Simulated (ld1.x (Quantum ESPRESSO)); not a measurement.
# An ultrasoft potential for Cr, from input to tests, part 2 of 2

Task: generate the file, and judge it by its errors in other configurations, its logarithmic derivatives, its ghosts and its cutoff.

ld1.x (Quantum ESPRESSO) 7.5; LDA (PW92), scalar-relativistic. The steps go on from the part before.

## (3) Testing the new file in other configurations

Contents of Cr.test.in:

```
 &input
   title='Cr', zed=24., rel=1, dft='PW', iswitch=2,
   config='[Ar] 3d6 4s0 4p0'
 /
 &test
   file_pseudo='Cr.UPF', nconf=10,
   configts(1)='3s2 3p6 3d6 4s0 4p0',
   configts(2)='3s2 3p6 3d5 4s1 4p0',
   configts(3)='3s2 3p6 3d5 4s0 4p0',
   configts(4)='3s2 3p6 3d4 4s0 4p0',
   configts(5)='3s1 3p6 3d5 4s1 4p0',
   configts(6)='3s2 3p6 3d3 4s0 4p0',
   configts(7)='3s2 3p6 3d5 4s0 4p1',
   configts(8)='3s2 3p6 3d4 4s1 4p0',
   configts(9)='3s2 3p6 3d6 4s0 4p0', lsdts(9)=1,
   configts(10)='3s2 3p6 3d5 4s1 4p0', lsdts(10)=1
 /
```

Started as:

```sh
ld1.x < Cr.test.in > Cr.test.out
```

Cr.test.out, the pseudopotential blocks, each with the warnings that came before it:

```text
     Warning: n=3, l=1 expected 1 nodes, found 2
     ---------------------- Testing the pseudopotential ----------------------

     Cr
     scalar relativistic calculation

     atomic number is 24.00   valence charge is 14.00
     dft =PW   lsd =0 sic =0 latt =0  beta=0.20 tr2=1.0E-14
     mesh =1183 r(mesh) =  99.18097 xmin = -7.00 dx = 0.01250

     n l     nl             e AE (Ry)        e PS (Ry)    De AE-PS (Ry)
     1 0     3S   1( 2.00)       -5.24053       -5.24053       -0.00000
     2 1     3P   1( 6.00)       -3.17296       -3.17296       -0.00000
     3 2     3D   1( 6.00)       -0.11051       -0.11051        0.00000
     2 0     4S   1( 0.00)       -0.27455       -0.17700       -0.09755  !
     3 1     4P   1( 0.00)       -0.06840       -0.06840        0.00000

     eps = 7.9E-15  iter = 11

     Etot =   -2096.835716 Ry,   -1048.417858 Ha,  -28528.903275 eV
     Etotps =  -172.877536 Ry,     -86.438768 Ha,   -2352.118703 eV

     Ekin =      36.691145 Ry,      18.345573 Ha,     499.208462 eV
     Encl =    -373.326671 Ry,    -186.663335 Ha,   -5079.368114 eV
     Ehrt =     148.818489 Ry,      74.409244 Ha,    2024.778688 eV
     Ecxc =     -19.512438 Ry,      -9.756219 Ha,    -265.480249 eV
     Epseu=      34.451939 Ry,      17.225969 Ha,     468.742509 eV

     ---------------------- End of pseudopotential test ----------------------

     ---------------------- Testing the pseudopotential ----------------------

     Cr
     scalar relativistic calculation

     atomic number is 24.00   valence charge is 14.00
     dft =PW   lsd =0 sic =0 latt =0  beta=0.20 tr2=1.0E-14
     mesh =1183 r(mesh) =  99.18097 xmin = -7.00 dx = 0.01250

     n l     nl             e AE (Ry)        e PS (Ry)    De AE-PS (Ry)
     1 0     3S   1( 2.00)       -5.40655       -5.48314        0.07660  !
     2 1     3P   1( 6.00)       -3.33306       -3.40837        0.07531  !
     3 2     3D   1( 5.00)       -0.22996       -0.29816        0.06820  !
     2 0     4S   1( 1.00)       -0.30806       -0.23059       -0.07747  !
     3 1     4P   1( 0.00)       -0.07928       -0.08100        0.00172

     eps = 5.4E-15  iter = 21

     Etot =   -2096.962162 Ry,   -1048.481081 Ha,  -28530.623666 eV
     Etotps =  -172.886536 Ry,     -86.443268 Ha,   -2352.241155 eV
     dEtot_ae =      -0.126446 Ry
     dEtot_ps =      -0.009000 Ry,   Delta E=      -0.117446 Ry

     Ekin =      36.555201 Ry,      18.277600 Ha,     497.358841 eV
     Encl =    -369.701337 Ry,    -184.850669 Ha,   -5030.042944 eV
     Ehrt =     145.785675 Ry,      72.892838 Ha,    1983.515159 eV
     Ecxc =     -19.239937 Ry,      -9.619969 Ha,    -261.772680 eV
     Epseu=      33.713863 Ry,      16.856931 Ha,     458.700468 eV

     ---------------------- End of pseudopotential test ----------------------

     ---------------------- Testing the pseudopotential ----------------------

     Cr
     scalar relativistic calculation

     atomic number is 24.00   valence charge is 14.00
     dft =PW   lsd =0 sic =0 latt =0  beta=0.20 tr2=1.0E-14
     mesh =1183 r(mesh) =  99.18097 xmin = -7.00 dx = 0.01250

     n l     nl             e AE (Ry)        e PS (Ry)    De AE-PS (Ry)
     1 0     3S   1( 2.00)       -5.92656       -5.92699        0.00043
     2 1     3P   1( 6.00)       -3.85564       -3.85629        0.00065
     3 2     3D   1( 5.00)       -0.74678       -0.74693        0.00014
     2 0     4S   1( 0.00)       -0.74823       -0.58289       -0.16534  !
     3 1     4P   1( 0.00)       -0.44811       -0.38316       -0.06495  !

     eps = 7.6E-15  iter = 10

     Etot =   -2096.437911 Ry,   -1048.218956 Ha,  -28523.490874 eV
     Etotps =  -172.479938 Ry,     -86.239969 Ha,   -2346.709104 eV
     dEtot_ae =       0.397804 Ry
     dEtot_ps =       0.397598 Ry,   Delta E=       0.000206 Ry

     Ekin =      36.323741 Ry,      18.161871 Ha,     494.209677 eV
     Encl =    -363.642941 Ry,    -181.821471 Ha,   -4947.614265 eV
     Ehrt =     139.735041 Ry,      69.867520 Ha,    1901.192081 eV
     Ecxc =     -19.049098 Ry,      -9.524549 Ha,    -259.176179 eV
     Epseu=      34.153319 Ry,      17.076660 Ha,     464.679582 eV

     ---------------------- End of pseudopotential test ----------------------

     Warning: n=1, l=0 expected 0 nodes, found 1
     ---------------------- Testing the pseudopotential ----------------------

     Cr
     scalar relativistic calculation

     atomic number is 24.00   valence charge is 14.00
     dft =PW   lsd =0 sic =0 latt =0  beta=0.20 tr2=1.0E-14
     mesh =1183 r(mesh) =  99.18097 xmin = -7.00 dx = 0.01250

     n l     nl             e AE (Ry)        e PS (Ry)    De AE-PS (Ry)
     1 0     3S   1( 2.00)       -6.96689       -6.98511        0.01822  !
     2 1     3P   1( 6.00)       -4.88346       -4.89694        0.01347  !
     3 2     3D   1( 4.00)       -1.70105       -1.70888        0.00783  !
     2 0     4S   1( 0.00)       -1.37871       -1.11307       -0.26564  !
     3 1     4P   1( 0.00)       -0.98828       -0.84779       -0.14049  !

     eps = 2.9E-15  iter = 14

     Etot =   -2095.236699 Ry,   -1047.618349 Ha,  -28507.147544 eV
     Etotps =  -171.275862 Ry,     -85.637931 Ha,   -2330.326815 eV
     dEtot_ae =       1.599017 Ry
     dEtot_ps =       1.601674 Ry,   Delta E=      -0.002657 Ry

     Ekin =      35.709918 Ry,      17.854959 Ha,     485.858187 eV
     Encl =    -348.259400 Ry,    -174.129700 Ha,   -4738.310527 eV
     Ehrt =     126.800760 Ry,      63.400380 Ha,    1725.212233 eV
     Ecxc =     -18.181863 Ry,      -9.090932 Ha,    -247.376853 eV
     Epseu=      32.654723 Ry,      16.327362 Ha,     444.290144 eV

     ---------------------- End of pseudopotential test ----------------------

     ---------------------- Testing the pseudopotential ----------------------

     Cr
     scalar relativistic calculation

     atomic number is 24.00   valence charge is 14.00
     dft =PW   lsd =0 sic =0 latt =0  beta=0.20 tr2=1.0E-14
     mesh =1183 r(mesh) =  99.18097 xmin = -7.00 dx = 0.01250

     n l     nl             e AE (Ry)        e PS (Ry)    De AE-PS (Ry)
     1 0     3S   1( 1.00)       -6.39775       -6.56820        0.17045  !
     2 1     3P   1( 6.00)       -4.30927       -4.45111        0.14184  !
     3 2     3D   1( 5.00)       -1.11731       -1.23808        0.12077  !
     2 0     4S   1( 1.00)       -0.86952       -0.71132       -0.15820  !
     3 1     4P   1( 0.00)       -0.53580       -0.48852       -0.04728  !

     eps = 9.3E-15  iter = 14

     Etot =   -2091.091498 Ry,   -1045.545749 Ha,  -28450.749210 eV
     Etotps =  -166.892013 Ry,     -83.446007 Ha,   -2270.681516 eV
     dEtot_ae =       5.744218 Ry
     dEtot_ps =       5.985523 Ry,   Delta E=      -0.241305 Ry

     Ekin =      37.935050 Ry,      18.967525 Ha,     516.132651 eV
     Encl =    -352.987516 Ry,    -176.493758 Ha,   -4802.639818 eV
     Ehrt =     132.454272 Ry,      66.227136 Ha,    1802.132175 eV
     Ecxc =     -18.286512 Ry,      -9.143256 Ha,    -248.800668 eV
     Epseu=      33.992693 Ry,      16.996346 Ha,     462.494143 eV

     ---------------------- End of pseudopotential test ----------------------

     ---------------------- Testing the pseudopotential ----------------------

     Cr
     scalar relativistic calculation

     atomic number is 24.00   valence charge is 14.00
     dft =PW   lsd =0 sic =0 latt =0  beta=0.20 tr2=1.0E-14
     mesh =1183 r(mesh) =  99.18097 xmin = -7.00 dx = 0.01250

     n l     nl             e AE (Ry)        e PS (Ry)    De AE-PS (Ry)
     1 0     3S   1( 2.00)       -8.25591       -8.32198        0.06608  !
     2 1     3P   1( 6.00)       -6.15235       -6.19960        0.04725  !
     3 2     3D   1( 3.00)       -2.89564       -2.93003        0.03440  !
     2 0     4S   1( 0.00)       -2.12806       -1.73604       -0.39202  !
     3 1     4P   1( 0.00)       -1.65522       -1.40180       -0.25342  !

     eps = 4.2E-15  iter = 11

     Etot =   -2092.956038 Ry,   -1046.478019 Ha,  -28476.117579 eV
     Etotps =  -168.976056 Ry,     -84.488028 Ha,   -2299.036361 eV
     dEtot_ae =       3.879677 Ry
     dEtot_ps =       3.901480 Ry,   Delta E=      -0.021803 Ry

     Ekin =      34.810238 Ry,      17.405119 Ha,     473.617421 eV
     Encl =    -328.320071 Ry,    -164.160036 Ha,   -4467.022137 eV
     Ehrt =     111.677485 Ry,      55.838743 Ha,    1519.449593 eV
     Ecxc =     -16.970600 Ry,      -8.485300 Ha,    -230.896778 eV
     Epseu=      29.826892 Ry,      14.913446 Ha,     405.815539 eV

     ---------------------- End of pseudopotential test ----------------------

     ---------------------- Testing the pseudopotential ----------------------

     Cr
     scalar relativistic calculation

     atomic number is 24.00   valence charge is 14.00
     dft =PW   lsd =0 sic =0 latt =0  beta=0.20 tr2=1.0E-14
     mesh =1183 r(mesh) =  99.18097 xmin = -7.00 dx = 0.01250

     n l     nl             e AE (Ry)        e PS (Ry)    De AE-PS (Ry)
     1 0     3S   1( 2.00)       -5.50954       -5.55695        0.04742  !
     2 1     3P   1( 6.00)       -3.43700       -3.48399        0.04698  !
     3 2     3D   1( 5.00)       -0.32984       -0.37338        0.04355  !
     2 0     4S   1( 0.00)       -0.37848       -0.27802       -0.10046  !
     3 1     4P   1( 1.00)       -0.13551       -0.12247       -0.01304  !

     eps = 5.3E-16  iter = 14

     Etot =   -2096.726942 Ry,   -1048.363471 Ha,  -28527.423334 eV
     Etotps =  -172.734377 Ry,     -86.367189 Ha,   -2350.170928 eV
     dEtot_ae =       0.108774 Ry
     dEtot_ps =       0.143159 Ry,   Delta E=      -0.034385 Ry

     Ekin =      36.501562 Ry,      18.250781 Ha,     496.629051 eV
     Encl =    -368.739551 Ry,    -184.369776 Ha,   -5016.957177 eV
     Ehrt =     144.752001 Ry,      72.376000 Ha,    1969.451304 eV
     Ecxc =     -19.197580 Ry,      -9.598790 Ha,    -261.196387 eV
     Epseu=      33.949192 Ry,      16.974596 Ha,     461.902282 eV

     ---------------------- End of pseudopotential test ----------------------

     ---------------------- Testing the pseudopotential ----------------------

     Cr
     scalar relativistic calculation

     atomic number is 24.00   valence charge is 14.00
     dft =PW   lsd =0 sic =0 latt =0  beta=0.20 tr2=1.0E-14
     mesh =1183 r(mesh) =  99.18097 xmin = -7.00 dx = 0.01250

     n l     nl             e AE (Ry)        e PS (Ry)    De AE-PS (Ry)
     1 0     3S   1( 2.00)       -6.28555       -6.41306        0.12751  !
     2 1     3P   1( 6.00)       -4.20238       -4.32234        0.11995  !
     3 2     3D   1( 4.00)       -1.03641       -1.14085        0.10444  !
     2 0     4S   1( 1.00)       -0.85825       -0.70920       -0.14904  !
     3 1     4P   1( 0.00)       -0.53032       -0.48791       -0.04241  !

     eps = 7.2E-15  iter = 22

     Etot =   -2096.355684 Ry,   -1048.177842 Ha,  -28522.372107 eV
     Etotps =  -172.194395 Ry,     -86.097198 Ha,   -2342.824102 eV
     dEtot_ae =       0.480032 Ry
     dEtot_ps =       0.683141 Ry,   Delta E=      -0.203109 Ry

     Ekin =      36.194469 Ry,      18.097235 Ha,     492.450844 eV
     Encl =    -356.150103 Ry,    -178.075051 Ha,   -4845.669005 eV
     Ehrt =     133.953844 Ry,      66.976922 Ha,    1822.534900 eV
     Ecxc =     -18.451190 Ry,      -9.225595 Ha,    -251.041234 eV
     Epseu=      32.258584 Ry,      16.129292 Ha,     438.900391 eV

     ---------------------- End of pseudopotential test ----------------------

     ---------------------- Testing the pseudopotential ----------------------

     Cr
     scalar relativistic calculation

     atomic number is 24.00   valence charge is 14.00
     dft =PW   lsd =1 sic =0 latt =0  beta=0.20 tr2=1.0E-14
     mesh =1183 r(mesh) =  99.18097 xmin = -7.00 dx = 0.01250

     n l     nl             e AE (Ry)        e PS (Ry)    De AE-PS (Ry)
     1 0     3S   1( 1.00)       -5.36671       -5.37038        0.00367
     2 1     3P   1( 3.00)       -3.29836       -3.30941        0.01106  !
     3 2     3D   1( 5.00)       -0.22151       -0.22763        0.00612  !
     2 0     4S   1( 0.00)       -0.33731       -0.21856       -0.11875  !
     3 1     4P   1( 0.00)       -0.10656       -0.07627       -0.03029  !
     1 0     3S   2( 1.00)       -5.12153       -5.09867       -0.02285  !
     2 1     3P   2( 3.00)       -3.05760       -3.03140       -0.02620  !
     3 2     3D   2( 1.00)       -0.03570       -0.02589       -0.00982  !
     2 0     4S   2( 0.00)       -0.25943       -0.17808       -0.08135  !
     3 1     4P   2( 0.00)       -0.07867       -0.07867        0.00000

     eps = 9.6E-15  iter = 31

     Etot =   -2098.250293 Ry,   -1049.125146 Ha,  -28548.149581 eV
     Etotps =  -173.082418 Ry,     -86.541209 Ha,   -2354.906270 eV
     dEtot_ae =      -1.414577 Ry
     dEtot_ps =      -0.204882 Ry,   Delta E=      -1.209695 Ry

     Ekin =      36.521666 Ry,      18.260833 Ha,     496.902583 eV
     Encl =    -373.410214 Ry,    -186.705107 Ha,   -5080.504775 eV
     Ehrt =     148.651233 Ry,      74.325617 Ha,    2022.503059 eV
     Ecxc =     -19.778999 Ry,      -9.889500 Ha,    -269.106997 eV
     Epseu=      34.933895 Ry,      17.466948 Ha,     475.299860 eV

     ---------------------- End of pseudopotential test ----------------------

     ---------------------- Testing the pseudopotential ----------------------

     Cr
     scalar relativistic calculation

     atomic number is 24.00   valence charge is 14.00
     dft =PW   lsd =1 sic =0 latt =0  beta=0.20 tr2=1.0E-14
     mesh =1183 r(mesh) =  99.18097 xmin = -7.00 dx = 0.01250

     n l     nl             e AE (Ry)        e PS (Ry)    De AE-PS (Ry)
     1 0     3S   1( 1.00)       -5.46425       -5.54103        0.07678  !
     2 1     3P   1( 3.00)       -3.39057       -3.47522        0.08465  !
     3 2     3D   1( 5.00)       -0.28564       -0.35905        0.07341  !
     2 0     4S   1( 1.00)       -0.34086       -0.25418       -0.08668  !
     3 1     4P   1( 0.00)       -0.09535       -0.09422       -0.00113
     1 0     3S   2( 1.00)       -5.15466       -5.20218        0.04753  !
     2 1     3P   2( 3.00)       -3.08535       -3.12797        0.04262  !
     3 2     3D   2( 0.00)       -0.01541       -0.02003        0.00462
     2 0     4S   2( 0.00)       -0.18684       -0.14055       -0.04629  !
     3 1     4P   2( 0.00)       -0.01739       -0.01739        0.00000

     eps = 6.5E-15  iter = 26

     Etot =   -2097.336508 Ry,   -1048.668254 Ha,  -28535.716902 eV
     Etotps =  -173.280329 Ry,     -86.640164 Ha,   -2357.598979 eV
     dEtot_ae =      -0.500792 Ry
     dEtot_ps =      -0.402793 Ry,   Delta E=      -0.098000 Ry

     Ekin =      36.427245 Ry,      18.213622 Ha,     495.617914 eV
     Encl =    -371.240216 Ry,    -185.620108 Ha,   -5050.980460 eV
     Ehrt =     146.907390 Ry,      73.453695 Ha,    1998.776860 eV
     Ecxc =     -19.754645 Ry,      -9.877323 Ha,    -268.775638 eV
     Epseu=      34.379898 Ry,      17.189949 Ha,     467.762345 eV

     ---------------------- End of pseudopotential test ----------------------
```

1 test gave no usable energy difference.

The tests as a table, with energies relative to 3s2 3p6 3d6 4s0 4p0. Spin-polarised rows fill open shells by Hund's rule and count from the unpolarised reference. A star marks tests that logged a warning. The frozen-core shift comes from a second all-electron run, not shown, with the core orbitals held at their reference shape; it is that run's ΔE less the relaxed one.

```csv
valence configuration,charge,ΔE all-electron (eV),error AE − PS (meV),frozen-core shift (meV)
3s2 3p6 3d5 4s1 4p0,0,-1.720,-1598,-1.3
3s2 3p6 3d5 4s0 4p0,+1,5.412,+2.8,-0.4
3s2 3p6 3d4 4s0 4p0 *,+2,21.756,-36,-1.8
3s1 3p6 3d5 4s1 4p0,+1,78.154,-3283,+9.6
3s2 3p6 3d3 4s0 4p0,+3,52.786,-297,-3.8
3s2 3p6 3d5 4s0 4p1,0,1.480,-468,-0.9
3s2 3p6 3d4 4s1 4p0,+1,6.531,-2763,-2.5
3s2 3p6 3d5 4s1 4p0 (spin-polarised),0,-6.814,-1333,n/a
```

## (4) Logarithmic derivatives

Taken from the files of the generation run. The phase is arctan(r·u′/u) with u = r·R, unwrapped, with energies in Ry. A pole is an energy at which the radial function vanishes at the test radius. The pseudo phase is shifted by a multiple of π to meet the all-electron one at the reference energy. Levels narrower than the energy grid can be missing from the poles. Left out: s, p, where the overlap operator is not positive , so their phases aren't trusted. The last column is the largest difference on the grid between −1 and +1 Ry.

| channel | radius (bohr) | reference (Ry) | poles AE | poles PS | window around the reference with phases within 0.05 rad (Ry) | largest difference near zero (rad) |
| --- | --- | --- | --- | --- | --- | --- |
| d | 2.05 | -0.11 | 0.52 | 0.53 | below 2.9 | 0.002 |

Phases (rad) along the scan:

| E (Ry) | d AE | d PS |
| --- | --- | --- |
| -7.00 | 1.389 | 1.390 |
| -6.48 | 1.382 | 1.383 |
| -5.96 | 1.374 | 1.375 |
| -5.44 | 1.365 | 1.366 |
| -4.92 | 1.355 | 1.355 |
| -4.40 | 1.343 | 1.343 |
| -3.88 | 1.328 | 1.329 |
| -3.36 | 1.310 | 1.310 |
| -2.84 | 1.286 | 1.287 |
| -2.32 | 1.254 | 1.255 |
| -1.80 | 1.205 | 1.207 |
| -1.28 | 1.119 | 1.121 |
| -0.76 | 0.904 | 0.905 |
| -0.24 | -0.224 | -0.224 |
| 0.28 | -1.425 | -1.425 |
| 0.80 | -1.669 | -1.668 |
| 1.32 | -1.790 | -1.792 |
| 1.84 | -1.898 | -1.903 |
| 2.36 | -2.034 | -2.050 |
| 2.88 | -2.262 | -2.310 |
| 3.40 | -2.727 | -2.874 |
| 3.92 | -3.500 | -3.698 |
| 4.44 | -4.056 | -4.172 |
| 4.96 | -4.318 | -4.388 |

## (5) Plane-wave convergence, by spherical Bessel functions

This step uses the generator's waves and projectors in a separate script. Basis: spherical Bessel functions vanishing at 20 bohr, q² up to the cutoff; potential fixed at the reference.

No cutoffs are read. The overlap operator is not positive in s, p (lowest eigenvalue -5.518), so the test is not defined there. The ghost test is not conclusive.

## (6) Results

The summary covers parts 1 to 2.

| quantity | value |
| --- | --- |
| cutoffs | not determined |
| bound ghosts | not determined |
| largest test error (AE − PS), unpolarised tests | -3283 meV, for 3s1 3p6 3d5 4s1 4p0 (1 test unsolved) |
| largest phase difference near zero energy, channels read | 0.002 rad |
| lowest eigenvalue of the overlap (Bessel basis) | -5.518 (p) |

The overlap operator is not positive definite in s, p, so a plane-wave run would break down once the basis is large enough. The worst unpolarised test, 3s1 3p6 3d5 4s1 4p0, is off by 3283 meV on 78.2 eV; by total energies transferability rates as poor. That test lies far up in energy; among those under 40 eV, nearer to bonding, the largest error is 2763 meV. Freezing the core alone would shift it much less, so the error comes from the pseudisation. No cutoffs are read. Ghosts could not be judged. Near zero energy the phases of the channels with partial waves that could be evaluated agree within 0.002 rad.

Timing: the run behind this took 5.3 s of wall time on one thread of Arm Neoverse V1. The machine was shared with other jobs.
